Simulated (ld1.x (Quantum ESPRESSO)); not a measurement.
# Lead: generating and testing an ultrasoft potential

Do these settings give a usable potential? It is generated, then checked for transferability, scattering, ghosts and hardness.

The numbers are computed with ld1.x (Quantum ESPRESSO) 7.5 (PBE, scalar-relativistic, spin-unpolarised reference atom).

### 1 The design

The settings as typed:

```json
{"element": "lead (Pb, Z = 82)", "type": "ultrasoft", "frozen core": "[Kr] 4d10 4f14", "valence charge": "22", "reference configuration": "5s2 5p6 5d10 6s2 6p2", "partial waves": "5s (bound): rcut 1.10, rcutus 1.30 bohr; 6s (bound): rcut 1.10, rcutus 1.30 bohr; 5p (bound): rcut 1.40, rcutus 1.75 bohr; 6p (bound): rcut 1.40, rcutus 1.75 bohr; 5d (bound): rcut 1.20, rcutus 1.55 bohr; 5d channel at 1.35 Ry: rcut 1.20, rcutus 1.55 bohr", "local potential": "all-electron potential smoothed inside 1.00 bohr (lloc = -2)", "core correction": "Bessel-smoothed model core inside 0.75 bohr", "augmentation charge": "PSQ, radius 0.85 bohr"}
```

The outer shells as boxes (Hund's rule for the drawing; the calculation is spin-unpolarised):

```
[Kr] core
4d [↑↓][↑↓][↑↓][↑↓][↑↓]
4f [↑↓][↑↓][↑↓][↑↓][↑↓][↑↓][↑↓]
5s [↑↓]
5p [↑↓][↑↓][↑↓]
5d [↑↓][↑↓][↑↓][↑↓][↑↓]
6s [↑↓]
6p [↑ ][↑ ][  ]
```

### 2 Generating the potential

The input, Pb.in:

```
 &input
   title='Pb', zed=82., rel=1, dft='PBE', iswitch=3,
   config='[Xe] 4f14 5d10 6s2 6p2',
   nld=3, rlderiv=1.90, eminld=-13.0, emaxld=5.0, deld=0.04
 /
 &inputp
   pseudotype=3, tm=.true., lloc=-2, rcloc=1.00,
   nlcc=.true., new_core_ps=.true., rcore=0.75,
   which_augfun='PSQ', rmatch_augfun=0.85,
   file_pseudopw='Pb.UPF', file_wfcaegen='ae.wfc', file_wfcncgen='nc.wfc', file_beta='beta', file_chi='chi', file_wfcusgen='us.wfc'
 /
6
5S  1  0   2.00   0.00  1.10  1.30  0.0
6S  2  0   2.00   0.00  1.10  1.30  0.0
5P  2  1   6.00   0.00  1.40  1.75  0.0
6P  3  1   2.00   0.00  1.40  1.75  0.0
5D  3  2  10.00   0.00  1.20  1.55  0.0
5D  3  2   0.00   1.35  1.20  1.55  0.0
 &test
   configts(1)='5s2 5p6 5d10 6s2 6p2'
 /
```

Run with:

```console
ld1.x < Pb.in > Pb.out
```

The output, Pb.out (without the banner and most projector matrices):

```text
     Program LD1 v.7.5
     --------------------------- All-electron run ----------------------------

     Pb
     scalar relativistic calculation

     atomic number is 82.00
     dft =PBE   lsd =0 sic =0 latt =0  beta=0.20 tr2=1.0E-14
     Exchange-correlation= PBE
                           (   1   4   3   4   0   0   0)
     mesh =1281 r(mesh) =  98.81810 a.u. xmin = -7.00 dx = 0.01250
     1 Ry =  13.60569312 eV, c = 137.03599908

     n l     nl                  e(Ry)          e(Ha)          e(eV)
     1 0     1S 1( 2.00)     -6478.0679     -3239.0339    -88138.6038
     2 0     2S 1( 2.00)     -1158.6573      -579.3286    -15764.3356
     2 1     2P 1( 6.00)      -993.6451      -496.8225    -13519.2297
     3 0     3S 1( 2.00)      -278.1385      -139.0693     -3784.2672
     3 1     3P 1( 6.00)      -230.8358      -115.4179     -3140.6813
     4 0     4S 1( 2.00)       -62.9731       -31.4865      -856.7923
     4 1     4P 1( 6.00)       -47.4752       -23.7376      -645.9325
     3 2     3D 1(10.00)      -182.6494       -91.3247     -2485.0723
     5 0     5S 1( 2.00)       -10.5956        -5.2978      -144.1611
     5 1     5P 1( 6.00)        -6.3087        -3.1544       -85.8346
     4 2     4D 1(10.00)       -29.5533       -14.7766      -402.0927
     4 3     4F 1(14.00)        -9.7674        -4.8837      -132.8923
     5 2     5D 1(10.00)        -1.5565        -0.7782       -21.1771
     6 0     6S 1( 2.00)        -0.8849        -0.4425       -12.0398
     6 1     6P 1( 2.00)        -0.2571        -0.1285        -3.4974

     final scf error:  3.7E-15 reached in  31 iterations

     Etot =  -41763.824751 Ry,  -20881.912375 Ha, -568225.783203 eV

     Ekin =   47222.243069 Ry,   23611.121535 Ha,  642491.347777 eV
     Encl = -104292.783425 Ry,  -52146.391713 Ha,-1418975.606225 eV
     Eh   =   16079.498780 Ry,    8039.749390 Ha,  218772.725967 eV
     Exc  =    -772.783175 Ry,    -386.391587 Ha,  -10514.250723 eV

     normalization and overlap integrals

     s(1S/1S) =  1.000000  <r> =   0.0160  <r2> =    0.0004  r(max) =   0.0099
     s(2S/2S) =  1.000000  <r> =   0.0676  <r2> =    0.0054  r(max) =   0.0575
     s(2P/2P) =  1.000000  <r> =   0.0614  <r2> =    0.0046  r(max) =   0.0476
     s(3S/3S) =  1.000000  <r> =   0.1745  <r2> =    0.0348  r(max) =   0.1601
     s(3P/3P) =  1.000000  <r> =   0.1765  <r2> =    0.0361  r(max) =   0.1622
     s(4S/4S) =  1.000000  <r> =   0.3842  <r2> =    0.1665  r(max) =   0.3609
     s(4P/4P) =  1.000000  <r> =   0.4100  <r2> =    0.1909  r(max) =   0.3842
     s(3D/3D) =  1.000000  <r> =   0.1599  <r2> =    0.0299  r(max) =   0.1311
     s(5S/5S) =  1.000000  <r> =   0.8534  <r2> =    0.8160  r(max) =   0.7932
     s(5P/5P) =  1.000000  <r> =   0.9771  <r2> =    1.0769  r(max) =   0.8766
     s(4D/4D) =  1.000000  <r> =   0.4310  <r2> =    0.2143  r(max) =   0.3890
     s(4F/4F) =  1.000000  <r> =   0.4539  <r2> =    0.2467  r(max) =   0.3520
     s(5D/5D) =  1.000000  <r> =   1.3050  <r2> =    1.9863  r(max) =   1.0707
     s(6S/6S) =  1.000000  <r> =   2.3105  <r2> =    6.0709  r(max) =   1.9509
     s(6P/6P) =  1.000000  <r> =   3.3779  <r2> =   13.3649  r(max) =   2.6665

     ------------------------ End of All-electron run ------------------------

     --------------------- Generating US pseudopotential ---------------------

      Generating local potential from pseudized AE potential:
      Matching radius rcloc =   1.0000
      Enforcing V''(0)=0 (lloc=-2)

      Local pseudo, rcloc= 0.993 Estimated cut-off energy=    31.77 Ry

      Computing core charge for nlcc:

       r > 0.75 : true rho core
      Core charge pseudized with two Bessel functions
      Integrated core pseudo-charge :  26.05
      Wfc-us  5S rcutus= 1.308  Estimated cut-off energy=    32.31 Ry
      Wfc-us  6S rcutus= 1.308  Estimated cut-off energy=    64.14 Ry
      Wfc-us  5P rcutus= 1.765  Estimated cut-off energy=    28.46 Ry
      Wfc-us  6P rcutus= 1.765  Estimated cut-off energy=    53.04 Ry
      Wfc-us  5D rcutus= 1.558  Estimated cut-off energy=    48.18 Ry
      Wfc-us  5D rcutus= 1.558  Estimated cut-off energy=    69.96 Ry

     Q pseudized with Bessel functions
     Expected ecutrho=     680.5357 due to l1=  2   l2=  2

     ------------------- End of pseudopotential generation -------------------

     [... the all-electron block is printed once more ...]


     Computing logarithmic derivative in   1.89090
     Computing logarithmic derivative in   1.89090
     Computing the partial wave expansion
     R is outside the sphere for l=    0 j= 0.00
     R is outside the sphere for l=    0 j= 0.00
     R is outside the sphere for l=    1 j= 0.00
     R is outside the sphere for l=    1 j= 0.00
     R is outside the sphere for l=    2 j= 0.00
     R is outside the sphere for l=    2 j= 0.00

     ---------------------- Testing the pseudopotential ----------------------

     Pb
     scalar relativistic calculation

     atomic number is 82.00   valence charge is 22.00
     dft =PBE   lsd =0 sic =0 latt =0  beta=0.20 tr2=1.0E-14
     mesh =1281 r(mesh) =  98.81810 xmin = -7.00 dx = 0.01250

     n l     nl             e AE (Ry)        e PS (Ry)    De AE-PS (Ry)
     1 0     5S   1( 2.00)      -10.59565      -10.59538       -0.00027
     2 1     5P   1( 6.00)       -6.30873       -6.30852       -0.00021
     3 2     5D   1(10.00)       -1.55649       -1.55633       -0.00015
     2 0     6S   1( 2.00)       -0.88491       -0.88486       -0.00005
     3 1     6P   1( 2.00)       -0.25706       -0.25704       -0.00002

     eps = 8.0E-15  iter =  9

     Etot =  -41763.824751 Ry,  -20881.912375 Ha, -568225.783203 eV
     Etotps =  -504.131846 Ry,    -252.065923 Ha,   -6859.063191 eV

     Ekin =     119.622079 Ry,      59.811040 Ha,    1627.541303 eV
     Encl =    -831.964501 Ry,    -415.982250 Ha,  -11319.453684 eV
     Ehrt =     320.651912 Ry,     160.325956 Ha,    4362.691520 eV
     Ecxc =    -155.830872 Ry,     -77.915436 Ha,   -2120.187020 eV
     (Ecc =    -114.370819 Ry,     -57.185410 Ha,   -1556.094269 eV)
     Epseu=      43.389534 Ry,      21.694767 Ha,     590.344690 eV

     ---------------------- End of pseudopotential test ----------------------
```

Run time: 6.6 s. Hardware: 1 thread of AMD EPYC 7R43, shared host. This counts the later configuration tests of the new file too.

Partial waves on a coarse radial grid (AE all-electron, PS pseudo):

```
r (bohr)    5s AE   5s PS    6s AE    6s PS
   0.088   0.1974  0.3942  -0.0684  -0.2166
   0.175   0.2254  0.7596  -0.0722  -0.4092
   0.262  -0.6129  1.0792   0.2120  -0.5620
   0.350  -0.6462  1.3380   0.2038  -0.6631
   0.438  -0.0960  1.5204  -0.0039  -0.7043
   0.525   0.5266  1.6207  -0.2171  -0.6874
   0.612   0.9860  1.6435  -0.3467  -0.6202
   0.700   1.2364  1.5963  -0.3769  -0.5126
   0.788   1.3074  1.4917  -0.3243  -0.3784
   0.875   1.2587  1.3487  -0.2187  -0.2321
   0.962   1.1420  1.1834  -0.0848  -0.0827
   1.050   0.9932  1.0099   0.0596   0.0642
   1.138   0.8386  0.8436   0.1997   0.2021
   1.225   0.6943  0.6950   0.3259   0.3263
   1.312   0.5656  0.5656   0.4359   0.4359
   1.400   0.4539  0.4539   0.5291   0.5291
   1.487   0.3616  0.3616   0.6034   0.6034
   1.575   0.2849  0.2849   0.6618   0.6618
   1.662   0.2238  0.2238   0.7042   0.7042
   1.750   0.1743  0.1743   0.7337   0.7337
   1.838   0.1352  0.1352   0.7514   0.7514
   1.925   0.1048  0.1048   0.7592   0.7592
   2.012   0.0810  0.0810   0.7588   0.7588
   2.100   0.0622  0.0622   0.7516   0.7516
   2.188   0.0477  0.0477   0.7387   0.7387
   2.275   0.0366  0.0366   0.7217   0.7217
```

### 3 Transferability test

The input, Pb.test.in:

```
 &input
   title='Pb', zed=82., rel=1, dft='PBE', iswitch=2,
   config='[Xe] 4f14 5d10 6s2 6p2'
 /
 &test
   file_pseudo='Pb.UPF', nconf=8,
   configts(1)='5s2 5p6 5d10 6s2 6p2',
   configts(2)='5s2 5p6 5d10 6s2 6p1',
   configts(3)='5s2 5p6 5d10 6s2 6p0',
   configts(4)='5s2 5p6 5d10 6s1 6p0',
   configts(5)='5s2 5p6 5d10 6s2 6p2.3',
   configts(6)='5s2 5p6 5d10 6s1 6p2',
   configts(7)='5s1 5p6 5d10 6s2 6p2',
   configts(8)='5s2 5p6 5d9 6s2 6p2'
 /
```

Run with:

```console
ld1.x < Pb.test.in > Pb.test.out
```

Pb.test.out, the pseudopotential blocks:

```text
     ---------------------- Testing the pseudopotential ----------------------

     Pb
     scalar relativistic calculation

     atomic number is 82.00   valence charge is 22.00
     dft =PBE   lsd =0 sic =0 latt =0  beta=0.20 tr2=1.0E-14
     mesh =1281 r(mesh) =  98.81810 xmin = -7.00 dx = 0.01250

     n l     nl             e AE (Ry)        e PS (Ry)    De AE-PS (Ry)
     1 0     5S   1( 2.00)      -10.59565      -10.59538       -0.00027
     2 1     5P   1( 6.00)       -6.30873       -6.30852       -0.00021
     3 2     5D   1(10.00)       -1.55649       -1.55633       -0.00015
     2 0     6S   1( 2.00)       -0.88491       -0.88486       -0.00005
     3 1     6P   1( 2.00)       -0.25706       -0.25704       -0.00002

     eps = 8.0E-15  iter =  9

     Etot =  -41763.824751 Ry,  -20881.912375 Ha, -568225.783203 eV
     Etotps =  -504.131846 Ry,    -252.065923 Ha,   -6859.063191 eV

     Ekin =     119.622079 Ry,      59.811040 Ha,    1627.541303 eV
     Encl =    -831.964501 Ry,    -415.982250 Ha,  -11319.453684 eV
     Ehrt =     320.651912 Ry,     160.325956 Ha,    4362.691520 eV
     Ecxc =    -155.830872 Ry,     -77.915436 Ha,   -2120.187020 eV
     (Ecc =    -114.370819 Ry,     -57.185410 Ha,   -1556.094269 eV)
     Epseu=      43.389534 Ry,      21.694767 Ha,     590.344690 eV

     ---------------------- End of pseudopotential test ----------------------

     ---------------------- Testing the pseudopotential ----------------------

     Pb
     [...]
     n l     nl             e AE (Ry)        e PS (Ry)    De AE-PS (Ry)
     1 0     5S   1( 2.00)      -11.16161      -11.16169        0.00009
     2 1     5P   1( 6.00)       -6.87500       -6.87495       -0.00004
     3 2     5D   1(10.00)       -2.12059       -2.12081        0.00021
     2 0     6S   1( 2.00)       -1.41319       -1.41311       -0.00007
     3 1     6P   1( 1.00)       -0.72442       -0.72441       -0.00001

     eps = 7.8E-15  iter = 15

     Etot =  -41763.341466 Ry,  -20881.670733 Ha, -568219.207783 eV
     Etotps =  -503.648369 Ry,    -251.824184 Ha,   -6852.485146 eV
     dEtot_ae =       0.483284 Ry
     dEtot_ps =       0.483477 Ry,   Delta E=      -0.000193 Ry

     [...]
     ---------------------- End of pseudopotential test ----------------------

     ---------------------- Testing the pseudopotential ----------------------

     Pb
     [...]
     n l     nl             e AE (Ry)        e PS (Ry)    De AE-PS (Ry)
     1 0     5S   1( 2.00)      -11.82838      -11.82937        0.00099
     2 1     5P   1( 6.00)       -7.54184       -7.54236        0.00052
     3 2     5D   1(10.00)       -2.78165       -2.78295        0.00131
     2 0     6S   1( 2.00)       -2.01698       -2.01699        0.00001
     3 1     6P   1( 0.00)       -1.26226       -1.26240        0.00013

     eps = 2.8E-15  iter = 19

     Etot =  -41762.353306 Ry,  -20881.176653 Ha, -568205.763175 eV
     Etotps =  -502.659702 Ry,    -251.329851 Ha,   -6839.033654 eV
     dEtot_ae =       1.471445 Ry
     dEtot_ps =       1.472144 Ry,   Delta E=      -0.000699 Ry

     [...]
     ---------------------- End of pseudopotential test ----------------------

     ---------------------- Testing the pseudopotential ----------------------

     Pb
     [...]
     n l     nl             e AE (Ry)        e PS (Ry)    De AE-PS (Ry)
     1 0     5S   1( 2.00)      -12.70221      -12.70443        0.00222
     2 1     5P   1( 6.00)       -8.41389       -8.41505        0.00116
     3 2     5D   1(10.00)       -3.63340       -3.63563        0.00223
     2 0     6S   1( 1.00)       -2.75538       -2.75570        0.00032
     3 1     6P   1( 0.00)       -1.91770       -1.91819        0.00048

     eps = 2.2E-15  iter = 15

     Etot =  -41759.971226 Ry,  -20879.985613 Ha, -568173.353321 eV
     Etotps =  -500.276617 Ry,    -250.138308 Ha,   -6806.610126 eV
     dEtot_ae =       3.853525 Ry
     dEtot_ps =       3.855229 Ry,   Delta E=      -0.001704 Ry

     [...]
     ---------------------- End of pseudopotential test ----------------------

     ---------------------- Testing the pseudopotential ----------------------

     Pb
     [...]
     n l     nl             e AE (Ry)        e PS (Ry)    De AE-PS (Ry)
     1 0     5S   1( 2.00)      -10.45331      -10.45301       -0.00030
     2 1     5P   1( 6.00)       -6.16630       -6.16609       -0.00022
     3 2     5D   1(10.00)       -1.41419       -1.41401       -0.00017
     2 0     6S   1( 2.00)       -0.74856       -0.74853       -0.00004
     3 1     6P   1( 2.30)       -0.13670       -0.13668       -0.00001

     eps = 5.1E-15  iter =  8

     Etot =  -41763.883499 Ry,  -20881.941749 Ha, -568226.582508 eV
     Etotps =  -504.190618 Ry,    -252.095309 Ha,   -6859.862829 eV
     dEtot_ae =      -0.058748 Ry
     dEtot_ps =      -0.058772 Ry,   Delta E=       0.000024 Ry

     [...]
     ---------------------- End of pseudopotential test ----------------------

     ---------------------- Testing the pseudopotential ----------------------

     Pb
     [...]
     n l     nl             e AE (Ry)        e PS (Ry)    De AE-PS (Ry)
     1 0     5S   1( 2.00)      -11.29858      -11.29826       -0.00032
     2 1     5P   1( 6.00)       -7.01130       -7.01081       -0.00049
     3 2     5D   1(10.00)       -2.24735       -2.24648       -0.00087
     2 0     6S   1( 1.00)       -1.49779       -1.49774       -0.00005
     3 1     6P   1( 2.00)       -0.78619       -0.78612       -0.00006

     eps = 8.5E-15  iter = 17

     Etot =  -41762.641217 Ry,  -20881.320608 Ha, -568209.680404 eV
     Etotps =  -502.947988 Ry,    -251.473994 Ha,   -6842.955984 eV
     dEtot_ae =       1.183534 Ry
     dEtot_ps =       1.183858 Ry,   Delta E=      -0.000324 Ry

     [...]
     ---------------------- End of pseudopotential test ----------------------
```

2 tests gave no usable energy difference (5s1 5p6 5d10 6s2 6p2; 5s2 5p6 5d9 6s2 6p2); the test run stopped with "negative rho".

Excitation and ionisation energies from 5s2 5p6 5d10 6s2 6p2, with the error of the potential.

| valence configuration | charge | ΔE all-electron (eV) | error AE − PS (meV) |
| --- | --- | --- | --- |
| 5s2 5p6 5d10 6s2 6p1 | +1 | 6.575 | -2.6 |
| 5s2 5p6 5d10 6s2 6p0 | +2 | 20.020 | -9.5 |
| 5s2 5p6 5d10 6s1 6p0 | +3 | 52.430 | -23 |
| 5s2 5p6 5d10 6s2 6p2.3 | -0.3 | -0.799 | +0.3 |
| 5s2 5p6 5d10 6s1 6p2 | +1 | 16.103 | -4.4 |

### 4 Logarithmic derivatives

Taken from the files of the generation run. The phase is arctan(r·u′/u) with u = r·R, unwrapped, with energies in Ry. A pole is an energy at which the radial function vanishes at the test radius. The pseudo phase is shifted by a multiple of π to meet the all-electron one at the reference energy. Levels narrower than the energy grid can be missing from the poles. Left out: p, where the overlap operator is not positive , so their phases aren't trusted. The last column is the largest difference on the grid between −1 and +1 Ry.

| channel | radius (bohr) | reference (Ry) | poles AE | poles PS | window around the reference with phases within 0.05 rad (Ry) | largest difference near zero (rad) |
| --- | --- | --- | --- | --- | --- | --- |
| s | 1.89 | -0.88 | -10.51 | -10.51, 4.85 | the whole range | 0.002 |
| d | 1.89 | -1.56 | -0.52 | -0.52 | the whole range | 0.000 |

Phases (rad) along the scan:

| E (Ry) | s AE | s PS | d AE | d PS |
| --- | --- | --- | --- | --- |
| -13.00 | 1.398 | 1.398 | 1.419 | 1.419 |
| -12.04 | 1.381 | 1.381 | 1.412 | 1.412 |
| -11.08 | 1.320 | 1.320 | 1.404 | 1.404 |
| -10.12 | -1.704 | -1.704 | 1.395 | 1.395 |
| -9.16 | -1.750 | -1.750 | 1.385 | 1.385 |
| -8.20 | -1.773 | -1.773 | 1.372 | 1.372 |
| -7.24 | -1.796 | -1.796 | 1.355 | 1.355 |
| -6.28 | -1.822 | -1.822 | 1.333 | 1.333 |
| -5.32 | -1.857 | -1.857 | 1.301 | 1.301 |
| -4.36 | -1.907 | -1.907 | 1.249 | 1.249 |
| -3.40 | -1.985 | -1.986 | 1.137 | 1.137 |
| -2.44 | -2.130 | -2.130 | 0.685 | 0.685 |
| -1.48 | -2.464 | -2.464 | -1.190 | -1.189 |
| -0.52 | -3.309 | -3.309 | -1.570 | -1.570 |
| 0.44 | -4.103 | -4.104 | -1.689 | -1.689 |
| 1.40 | -4.410 | -4.412 | -1.771 | -1.771 |
| 2.36 | -4.547 | -4.551 | -1.857 | -1.857 |
| 3.32 | -4.626 | -4.631 | -1.981 | -1.981 |
| 4.28 | -4.678 | -4.686 | -2.224 | -2.223 |

### 5 Cutoff and ghost test in a Bessel basis

This step uses the generator's waves and projectors in a separate script. Basis: spherical Bessel functions vanishing at 20 bohr, q² up to the cutoff; potential fixed at the reference.

No cutoffs are read. The overlap operator is not positive in p (lowest eigenvalue -0.081), so the test is not defined there. The ghost test is not conclusive.

### 6 Summary of results

| quantity | value |
| --- | --- |
| cutoffs | not determined |
| bound ghosts | not determined |
| largest test error (AE − PS) | -23 meV, for 5s2 5p6 5d10 6s1 6p0 (2 tests unsolved) |
| largest phase difference near zero energy, channels read | 0.002 rad |
| lowest eigenvalue of the overlap (Bessel basis) | -0.081 (p) |
| density cutoff estimated by the generator | 681 Ry |

What this shows: The overlap operator is not positive definite in p, so a plane-wave run would break down once the basis is large enough. By total energies transferability is good where solved: the largest error is 23 meV on 52.4 eV, for 5s2 5p6 5d10 6s1 6p0. The test run broke off, so later configurations gave nothing; the verdict rests on few tests. No cutoffs are read. Ghosts could not be judged. Near zero energy the phases of the channels with partial waves that could be evaluated agree within 0.002 rad. These are tests on the free atom; a crystal test is still owed.
